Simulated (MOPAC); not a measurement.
# PM6-D3 run of SnH2SClF (SMILES [F][SnH]([SH])[Cl])

Aim: the vertical ionisation energy of SnH2SClF at PM6-D3, from 2 runs. 

The calculation is run with MOPAC 23.2.5.

## (1) The structure to begin with

SnH2SClF: 6 atoms, total charge 0, spin state singlet. As SMILES, `[F][SnH]([SH])[Cl]`. Geometry: optimised at PM6-D3. This is one conformer, not always the lowest.

Bond lengths: F1–Sn2 1.976 Å, Sn2–S3 2.408 Å, Sn2–Cl4 2.328 Å, Sn2–H5 1.677 Å, S3–H6 1.359 Å. Angles: F1–Sn2–S3 103.2°, F1–Sn2–Cl4 99.2°, S3–Sn2–Cl4 109.6°, F1–Sn2–H5 111.9°, S3–Sn2–H5 117.4°, Cl4–Sn2–H5 113.4°, Sn2–S3–H6 98.6°.

## (2) The harmonic vibrations at PM6-D3

Input file run.mop:

```
PM6-D3 THERMO(298,398,100) FORCE AUX(PRECISION=9) THREADS=1

[F][SnH]([SH])[Cl]
F -1.843831 1 0.303396 1 -0.669265 1
Sn 0.100433 1 -0.046127 1 -0.608735 1
S 0.820105 1 1.174282 1 1.338023 1
Cl 0.054924 1 -2.324130 1 -0.130422 1
H 0.846936 1 0.314871 1 -2.066050 1
H -0.257698 1 0.943291 1 2.132148 1
```

Launch:

```console
mopac run.mop
```

run.out:

```text
MOPAC v23.2.5
PM6-D3 CALCULATION RESULTS

 *  PM6-D3     - CORRECT DISPERSION USING D3 METHOD
 *  FORCE      - FORCE CALCULATION SPECIFIED
 *  THREADS=1  - MULTI-THREADING NOT USED
 *  AUX        - OUTPUT AUXILIARY INFORMATION
 *  THERMO     - THERMODYNAMIC QUANTITIES TO BE CALCULATED
PM6-D3 THERMO(298,398,100) FORCE AUX(PRECISION=9) THREADS=1

 [F][SnH]([SH])[Cl]
   ATOM   CHEMICAL          X               Y               Z
  NUMBER   SYMBOL      (ANGSTROMS)     (ANGSTROMS)     (ANGSTROMS)

     1       F         -1.84383100  *   0.30339600  *  -0.66926500  *
     2      Sn          0.10043300  *  -0.04612700  *  -0.60873500  *
     3       S          0.82010500  *   1.17428200  *   1.33802300  *
     4      Cl          0.05492400  *  -2.32413000  *  -0.13042200  *
     5       H          0.84693600  *   0.31487100  *  -2.06605000  *
     6       H         -0.25769800  *   0.94329100  *   2.13214800  *

          CARTESIAN COORDINATES

    NO.       ATOM           X           Y           Z

     1         F         -1.8438      0.3034     -0.6693
     2        Sn          0.1004     -0.0461     -0.6087
     3         S          0.8201      1.1743      1.3380
     4        Cl          0.0549     -2.3241     -0.1304
     5         H          0.8469      0.3149     -2.0661
     6         H         -0.2577      0.9433      2.1321

           Empirical Formula: H2 F Sn S Cl  =     6 atoms

      MOLECULAR POINT GROUP   :   C1

      RHF CALCULATION, NO. OF DOUBLY OCCUPIED LEVELS = 13

          HEAT OF FORMATION =     -94.841267 KCALS/MOLE

          CARTESIAN COORDINATE DERIVATIVES

   NUMBER  ATOM         X            Y            Z

     1       F     -0.000335     0.000385    -0.001684
     2      Sn      0.001586    -0.000045     0.000354
     3       S     -0.003612     0.000772    -0.004229
     4      Cl     -0.000655    -0.000294     0.000840
     5       H      0.000118    -0.000011     0.000910
     6       H      0.002898    -0.000807     0.003810

 DIPOLE           X         Y         Z       TOTAL
 POINT-CHG.     2.196    -1.283    -3.169     4.063
 HYBRID        -0.224     0.921     0.618     1.131
 SUM            1.972    -0.362    -2.551     3.244

          GRADIENT NORM =   0.00793

          MOLECULAR WEIGHT =  207.22

          ROTATIONAL CONSTANTS IN CM(-1)

          A =    0.09877016   B =    0.05604753   C =    0.04414066

           PRINCIPAL MOMENTS OF INERTIA IN UNITS OF 10**(-40)*GRAM-CM**2

          A =      283.4130   B =      499.4467   C =      634.1716

          ORIENTATION OF MOLECULE IN FORCE CALCULATION

    NO.       ATOM         X         Y         Z

     1          F      -1.9452   -0.2192   -0.3604
     2         Sn       0.0312   -0.2192   -0.3604
     3          S       0.5829    2.1245   -0.3604
     4         Cl       0.4039   -1.1098    1.7581
     5          H       0.6571   -1.1599   -1.5992
     6          H      -0.4122    2.5671    0.4517

    FIRST DERIVATIVES WILL BE USED IN THE CALCULATION OF SECOND DERIVATIVES

          ESTIMATED TIME TO COMPLETE CALCULATION =        0.28 SECONDS

    FOR POINT-GROUP C1   THERE ARE   1 UNIQUE SYMMETRY FUNCTIONS.

 STEP:   1 TIME =     0.01 SECS, INTEGRAL =      0.01 TIME LEFT: 172799.98
 STEP:   2 TIME =     0.01 SECS, INTEGRAL =      0.02 TIME LEFT: 172799.98
 STEP:   3 TIME =     0.01 SECS, INTEGRAL =      0.02 TIME LEFT: 172799.97
 STEP:   4 TIME =     0.02 SECS, INTEGRAL =      0.04 TIME LEFT: 172799.95
 STEP:   5 TIME =     0.01 SECS, INTEGRAL =      0.05 TIME LEFT: 172799.95
 STEP:   6 TIME =     0.01 SECS, INTEGRAL =      0.05 TIME LEFT: 172799.94
 STEP:   7 TIME =     0.02 SECS, INTEGRAL =      0.07 TIME LEFT: 172799.92
 STEP:   8 TIME =     0.01 SECS, INTEGRAL =      0.08 TIME LEFT: 172799.91
 STEP:   9 TIME =     0.02 SECS, INTEGRAL =      0.09 TIME LEFT: 172799.90
 STEP:  10 TIME =     0.01 SECS, INTEGRAL =      0.10 TIME LEFT: 172799.89
 STEP:  11 TIME =     0.01 SECS, INTEGRAL =      0.11 TIME LEFT: 172799.88
 STEP:  12 TIME =     0.01 SECS, INTEGRAL =      0.12 TIME LEFT: 172799.88
 STEP:  13 TIME =     0.01 SECS, INTEGRAL =      0.12 TIME LEFT: 172799.87
 STEP:  14 TIME =     0.01 SECS, INTEGRAL =      0.13 TIME LEFT: 172799.86
 STEP:  15 TIME =     0.02 SECS, INTEGRAL =      0.15 TIME LEFT: 172799.84
 STEP:  16 TIME =     0.01 SECS, INTEGRAL =      0.16 TIME LEFT: 172799.84
 STEP:  17 TIME =     0.02 SECS, INTEGRAL =      0.17 TIME LEFT: 172799.82
 STEP:  18 TIME =     0.01 SECS, INTEGRAL =      0.18 TIME LEFT: 172799.81

(To convert to Hartree/Bohr^2, multiply by (10^(-21) x N x a0^2)/(4.184 x 627.51) =  0.0642)

           FORCE MATRIX IN MILLIDYNES/ANGSTROM

                  F  1      Sn  2       S  3      Cl  4       H  5       H  6
 ------------------------------------------------------------------------------
     F    1   3.517441
    Sn    2   3.408189   7.598440
     S    3   0.102893   2.455713   5.080697
    Cl    4   0.071783   1.989900   0.152499   2.163286
     H    5   0.108595   3.676593   0.084557   0.107330   3.723310
     H    6   0.022192   0.245054   4.021762   0.012760   0.027519   4.062772

          HEAT OF FORMATION =     -94.841267 KCALS/MOLE

          ZERO POINT ENERGY      12.448 KCAL/MOL

           NORMAL COORDINATE ANALYSIS (Total motion = 1 Angstrom)

   Root No.       1         2         3         4         5         6         7         8

                 1 A       2 A       3 A       4 A       5 A       6 A       7 A       8 A

                  79.2      99.2     119.0     135.9     360.9     417.4     509.7     515.3

           1   -0.0124    0.0473    0.0351    0.0077   -0.0175   -0.0215    0.0147    0.0137
           2   -0.1147   -0.1020    0.1710    0.0947   -0.0079    0.0054    0.0155    0.0082
           3    0.0120    0.2456    0.1580   -0.0607    0.0199   -0.0015    0.0073    0.0194
           4   -0.0138    0.0449    0.0354    0.0078   -0.0211   -0.0157   -0.0069   -0.0102
           5    0.0034    0.0310   -0.0510   -0.0067    0.0398   -0.1021   -0.0056   -0.0009
           6   -0.0190   -0.0013   -0.0608    0.0151   -0.1294    0.0052   -0.0015   -0.0038
           7    0.0488   -0.0274   -0.0886   -0.0606    0.0150    0.0747   -0.0016    0.0042
           8   -0.0110    0.0449   -0.0228    0.0059    0.0676    0.3559   -0.0139    0.0064
           9    0.0418   -0.1130    0.1090   -0.0489   -0.0008    0.0007   -0.0036    0.0043
          10   -0.0034   -0.1576   -0.0511    0.0128    0.0661   -0.0046    0.0026    0.0036
          11    0.0614   -0.0922    0.1077   -0.0301   -0.1839    0.0061    0.0019    0.0004
          12    0.0052   -0.0291    0.0187    0.0087    0.4205   -0.0140    0.0119   -0.0177
          13   -0.0039    0.0326   -0.0704    0.0082    0.0474   -0.0500    0.4419    0.6628
          14    0.0299    0.0768   -0.0974   -0.0192   -0.2333    0.0533    0.6094   -0.2818
          15   -0.0338   -0.0424   -0.0757    0.0250    0.1146   -0.1314   -0.2395    0.5513
          16    0.4261    0.2002   -0.1429    0.4106   -0.0305    0.0914    0.0493    0.0188
          17   -0.0709    0.0119   -0.1878   -0.1038    0.0074    0.3318    0.1403    0.0190
          18    0.5355    0.1840    0.1365    0.5877   -0.0218    0.0154   -0.0299    0.0142

   Root No.       9        10        11        12

                 9 A      10 A      11 A      12 A

                 603.4     702.8    2512.1    2652.8

           1    0.4975   -0.0050   -0.0002   -0.0001
           2   -0.0043    0.0009   -0.0002    0.0001
           3   -0.0090    0.0003   -0.0002    0.0001
           4   -0.0756    0.0054    0.0031    0.0001
           5    0.0003   -0.0006   -0.0046    0.0001
           6    0.0015   -0.0033   -0.0061   -0.0001
           7   -0.0035   -0.0214    0.0004   -0.0220
           8    0.0030   -0.0187    0.0000    0.0094
           9    0.0022    0.0137   -0.0003    0.0179
          10   -0.0010   -0.0006    0.0000   -0.0000
          11   -0.0000    0.0003   -0.0001    0.0000
          12   -0.0005   -0.0005   -0.0001    0.0001
          13   -0.3354   -0.0942   -0.3674   -0.0049
          14   -0.1086   -0.1196    0.5489    0.0056
          15   -0.0445    0.0384    0.7235    0.0084
          16    0.0124    0.2590   -0.0087    0.6975
          17    0.0624    0.7518    0.0024   -0.3238
          18   -0.0137   -0.0793    0.0065   -0.5721

           MASS-WEIGHTED COORDINATE ANALYSIS (NORMAL COORDINATES)

   Root No.       1         2         3         4         5         6         7         8

                 1 A       2 A       3 A       4 A       5 A       6 A       7 A       8 A

                  79.2      99.2     119.0     135.9     360.9     417.4     509.7     515.3

           1   -0.0521    0.1097    0.0855    0.0327   -0.0240   -0.0394    0.0774    0.0640
           2   -0.4828   -0.2364    0.4160    0.4032   -0.0108    0.0098    0.0818    0.0381
           3    0.0507    0.5695    0.3844   -0.2587    0.0273   -0.0027    0.0386    0.0906
           4   -0.1447    0.2604    0.2151    0.0828   -0.0725   -0.0719   -0.0903   -0.1188
           5    0.0352    0.1797   -0.3099   -0.0715    0.1367   -0.4671   -0.0744   -0.0106
           6   -0.2003   -0.0075   -0.3700    0.1609   -0.4437    0.0237   -0.0194   -0.0443
           7    0.2667   -0.0827   -0.2800   -0.3355    0.0268    0.1776   -0.0110    0.0253
           8   -0.0602    0.1351   -0.0720    0.0327    0.1204    0.8463   -0.0954    0.0386
           9    0.2287   -0.3403    0.3445   -0.2705   -0.0015    0.0018   -0.0248    0.0260
          10   -0.0197   -0.4992   -0.1698    0.0742    0.1238   -0.0114    0.0185    0.0228
          11    0.3529   -0.2921    0.3579   -0.1752   -0.3446    0.0153    0.0134    0.0025
          12    0.0299   -0.0922    0.0622    0.0509    0.7883   -0.0349    0.0860   -0.1127
          13   -0.0037    0.0174   -0.0395    0.0081    0.0150   -0.0211    0.5366    0.7134
          14    0.0290    0.0410   -0.0546   -0.0189   -0.0737    0.0225    0.7400   -0.3033
          15   -0.0328   -0.0226   -0.0424    0.0246    0.0362   -0.0554   -0.2909    0.5933
          16    0.4129    0.1069   -0.0801    0.4028   -0.0096    0.0385    0.0599    0.0202
          17   -0.0687    0.0063   -0.1052   -0.1018    0.0023    0.1399    0.1704    0.0204
          18    0.5190    0.0983    0.0765    0.5766   -0.0069    0.0065   -0.0363    0.0153

   Root No.       9        10        11        12

                 9 A      10 A      11 A      12 A

                 603.4     702.8    2512.1    2652.8

           1    0.9233   -0.0260   -0.0011   -0.0004
           2   -0.0081    0.0049   -0.0007    0.0004
           3   -0.0168    0.0018   -0.0007    0.0004
           4   -0.3508    0.0698    0.0345    0.0009
           5    0.0013   -0.0073   -0.0512    0.0016
           6    0.0069   -0.0423   -0.0669   -0.0009
           7   -0.0085   -0.1444    0.0021   -0.1274
           8    0.0073   -0.1262    0.0001    0.0547
           9    0.0053    0.0926   -0.0018    0.1037
          10   -0.0027   -0.0044    0.0001   -0.0002
          11   -0.0001    0.0025   -0.0004    0.0000
          12   -0.0012   -0.0038   -0.0005    0.0004
          13   -0.1434   -0.1126   -0.3735   -0.0051
          14   -0.0464   -0.1429    0.5579    0.0057
          15   -0.0190    0.0459    0.7354    0.0087
          16    0.0053    0.3095   -0.0089    0.7167
          17    0.0267    0.8984    0.0024   -0.3327
          18   -0.0059   -0.0947    0.0066   -0.5879

          DESCRIPTION OF VIBRATIONS

 VIBRATION          1    1A          ATOM PAIR     ENERGY CONTRIBUTION    RADIAL
 FREQUENCY            79.20         Sn2 -- S 3         +28.1% ( 93.1%)      0.0%
 TRANSITION DIPOLE   0.1877         F 1 -- Sn2         +22.8% ( 83.9%)      2.5%
 TRAVEL (Ang.)       0.5497         S 3 -- H 6         +22.1% ( 82.5%)      3.8%
 REDUCED MASS        2.8175         Sn2 -- H 5         +14.6% ( 67.1%)      9.5%
 EFFECTIVE MASS     53.1596         Sn2 -- Cl4         +12.4% ( 61.7%)      6.9%
 FORCE CONSTANT      0.0104

 VIBRATION          2    2A          ATOM PAIR     ENERGY CONTRIBUTION    RADIAL
 FREQUENCY            99.24         Sn2 -- Cl4         +26.4% ( 90.7%)      0.0%
 TRANSITION DIPOLE   1.0248         Sn2 -- S 3         +23.6% ( 85.9%)      6.5%
 TRAVEL (Ang.)       0.2759         F 1 -- Sn2         +20.4% ( 79.8%)      4.3%
 REDUCED MASS        8.9233         Sn2 -- H 5         +18.9% ( 76.8%)      0.0%
 EFFECTIVE MASS     60.9095         S 3 -- H 6         +10.7% ( 57.9%)      2.7%
 FORCE CONSTANT      0.0518

 VIBRATION          3    3A          ATOM PAIR     ENERGY CONTRIBUTION    RADIAL
 FREQUENCY           119.05         Sn2 -- S 3         +48.2% (203.9%)      1.7%
 TRANSITION DIPOLE   1.7037         F 1 -- Sn2         +21.5% (136.1%)      1.5%
 TRAVEL (Ang.)       0.2046         Sn2 -- Cl4         +19.0% (128.0%)      0.7%
 REDUCED MASS       13.5243         Sn2 -- H 5          +7.3% ( 79.1%)     97.2%
 EFFECTIVE MASS    225.7532
 FORCE CONSTANT      0.1129

 VIBRATION          4    4A          ATOM PAIR     ENERGY CONTRIBUTION    RADIAL
 FREQUENCY           135.87         S 3 -- H 6         +46.0% ( 73.9%)      0.5%
 TRANSITION DIPOLE   0.6045         Sn2 -- S 3         +23.3% ( 52.6%)      0.0%
 TRAVEL (Ang.)       0.4362         F 1 -- Sn2         +18.9% ( 47.5%)      0.6%
 REDUCED MASS        2.6081         Sn2 -- H 5          +7.2% ( 29.4%)      7.0%
 EFFECTIVE MASS     17.8837
 FORCE CONSTANT      0.0284

 VIBRATION          5    5A          ATOM PAIR     ENERGY CONTRIBUTION    RADIAL
 FREQUENCY           360.91         Sn2 -- Cl4         +79.0% (100.3%)     99.9%
 TRANSITION DIPOLE   4.2018         Sn2 -- S 3          +6.7% ( 29.1%)      0.0%
 TRAVEL (Ang.)       0.0847         Sn2 -- H 5          +6.6% ( 29.0%)     14.7%
 REDUCED MASS       26.0255         F 1 -- Sn2          +6.4% ( 28.5%)      1.0%
 EFFECTIVE MASS     51.5117
 FORCE CONSTANT      1.9974

 VIBRATION          6    6A          ATOM PAIR     ENERGY CONTRIBUTION    RADIAL
 FREQUENCY           417.38         Sn2 -- S 3         +55.7% (102.0%)     99.8%
 TRANSITION DIPOLE   2.7075         S 3 -- H 6         +32.6% ( 78.1%)      3.0%
 TRAVEL (Ang.)       0.0823         Sn2 -- Cl4          +4.2% ( 28.1%)     21.7%
 REDUCED MASS       23.8761         F 1 -- Sn2          +3.9% ( 27.1%)      0.5%
 EFFECTIVE MASS     48.4350
 FORCE CONSTANT      2.4506

 VIBRATION          7    7A          ATOM PAIR     ENERGY CONTRIBUTION    RADIAL
 FREQUENCY           509.68         Sn2 -- H 5         +90.7% ( 97.4%)      0.0%
 TRANSITION DIPOLE   0.9192         S 3 -- H 6          +6.7% ( 26.5%)      1.0%
 TRAVEL (Ang.)       0.3862         F 1 -- Sn2          +1.7% ( 13.2%)     50.3%
 REDUCED MASS        0.8870         Sn2 -- Cl4          +0.5% (  7.5%)     20.7%
 EFFECTIVE MASS      2.1477
 FORCE CONSTANT      0.1358

 VIBRATION          8    8A          ATOM PAIR     ENERGY CONTRIBUTION    RADIAL
 FREQUENCY           515.35         Sn2 -- H 5         +97.1% ( 97.4%)      0.0%
 TRANSITION DIPOLE   0.7434         F 1 -- Sn2          +1.6% ( 12.5%)     61.9%
 TRAVEL (Ang.)       0.3699         Sn2 -- S 3          +0.6% (  7.4%)     23.3%
 REDUCED MASS        0.9565         Sn2 -- Cl4          +0.5% (  7.3%)      8.0%
 EFFECTIVE MASS      2.2663
 FORCE CONSTANT      0.1497

 VIBRATION          9    9A          ATOM PAIR     ENERGY CONTRIBUTION    RADIAL
 FREQUENCY           603.35         F 1 -- Sn2         +93.0% ( 98.7%)    100.0%
 TRANSITION DIPOLE   1.9549         Sn2 -- H 5          +2.8% ( 17.0%)     33.1%
 TRAVEL (Ang.)       0.0846         Sn2 -- S 3          +2.1% ( 14.8%)      6.1%
 REDUCED MASS       15.6190         Sn2 -- Cl4          +2.1% ( 14.7%)      2.0%
 EFFECTIVE MASS     26.7849
 FORCE CONSTANT      3.3500

 VIBRATION         10   10A          ATOM PAIR     ENERGY CONTRIBUTION    RADIAL
 FREQUENCY           702.81         S 3 -- H 6         +95.9% ( 96.7%)      0.9%
 TRANSITION DIPOLE   0.3025         Sn2 -- H 5          +2.1% ( 14.2%)      5.5%
 TRAVEL (Ang.)       0.3246         Sn2 -- S 3          +1.7% ( 13.0%)     34.7%
 REDUCED MASS        0.9109         F 1 -- Sn2          +0.2% (  4.9%)     81.4%
 EFFECTIVE MASS      2.0654
 FORCE CONSTANT      0.2651

 VIBRATION         11   11A          ATOM PAIR     ENERGY CONTRIBUTION    RADIAL
 FREQUENCY          2512.08         Sn2 -- H 5        +100.0% (100.0%)    100.0%
 TRANSITION DIPOLE   0.0424
 TRAVEL (Ang.)       0.1639
 REDUCED MASS        0.9991
 EFFECTIVE MASS      1.1829
 FORCE CONSTANT      3.7149

 VIBRATION         12   12A          ATOM PAIR     ENERGY CONTRIBUTION    RADIAL
 FREQUENCY          2652.78         S 3 -- H 6         +99.9% (100.0%)    100.0%
 TRANSITION DIPOLE   1.0920
 TRAVEL (Ang.)       0.1613
 REDUCED MASS        0.9769
 EFFECTIVE MASS      1.3091
 FORCE CONSTANT      4.0505

      SYMMETRY NUMBER FOR POINT-GROUP C1  =  1

          SYSTEM IS A GROUND STATE

 [F][SnH]([SH])[Cl]

          MOLECULE IS NOT LINEAR

          THERE ARE 12 GENUINE VIBRATIONS IN THIS SYSTEM
          THIS THERMODYNAMICS CALCULATION IS LIMITED TO
          MOLECULES WHICH HAVE NO INTERNAL ROTATIONS

                    CALCULATED THERMODYNAMIC PROPERTIES
                                          *
   TEMP. (K)   PARTITION FUNCTION   H.O.F.    ENTHALPY  HEAT CAPACITY ENTROPY
                                   KCAL/MOL   CAL/MOLE    CAL/K/MOL  CAL/K/MOL

 298.00  VIB.     0.7172D+02                  2646.0295    15.0411    17.3703
         ROT.     0.3380D+06                   888.2803     2.9808    28.2794
         INT.     0.2424D+08                  3534.3098    18.0219    45.6497
         TRA.     0.2884D+28                  1480.4672     4.9680    41.8876
         TOT.                      -94.841    5014.7770    22.9899    87.5373

 298.00  VIB.     0.7172D+02                  2646.0295    15.0411    17.3703
         ROT.     0.3380D+06                   888.2803     2.9808    28.2794
         INT.     0.2424D+08                  3534.3098    18.0219    45.6497
         TRA.     0.2884D+28                  1480.4672     4.9680    41.8876
         TOT.                      -94.841    5014.7770    22.9899    87.5373

 398.00  VIB.     0.2977D+03                  4246.7935    16.8095    21.9899
         ROT.     0.5217D+06                  1186.3609     2.9808    29.1419
         INT.     0.1553D+09                  5433.1545    19.7903    51.1319
         TRA.     0.4451D+28                  1977.2682     4.9680    43.3251
         TOT.                      -92.446    7410.4227    24.7583    94.4570

   *: NOTE: HEATS OF FORMATION ARE RELATIVE TO THE
            ELEMENTS IN THEIR STANDARD STATE AT 298K
              (=  Standard Enthalpy of Formation).

            Hvib:  Zero-point energy is not included.
                   frequencies of less than zero cm-1 are not included.
            Hrot = (3/2)RT
            Htra = (3/2)RT + pV = (5/2)RT

            Heat capacity is Cp, not Cv

           FORCE CONSTANT IN CARTESIAN COORDINATES (Millidynes/A)

    ATOM   CHEMICAL       X               Y               Z
   NUMBER   SYMBOL  FORCE CONSTANT  FORCE CONSTANT  FORCE CONSTANT

      1       F        3.514091        0.107521        0.104328
      2      Sn        4.460349        4.214348        4.069976
      3       S        2.531677        2.996625        1.601747
      4      Cl        0.108816        0.408765        1.809643
      5       H        0.655627        1.272622        2.096704
      6       H        2.178133        0.706225        1.452099

 *                    *
 * JOB ENDED NORMALLY *
 *                    *

 TOTAL JOB TIME:             0.20 SECONDS

 == MOPAC DONE ==
```

Wall time 0.22 s (1 thread of Arm Neoverse N1, shared host).

[end of part 1 of 2]
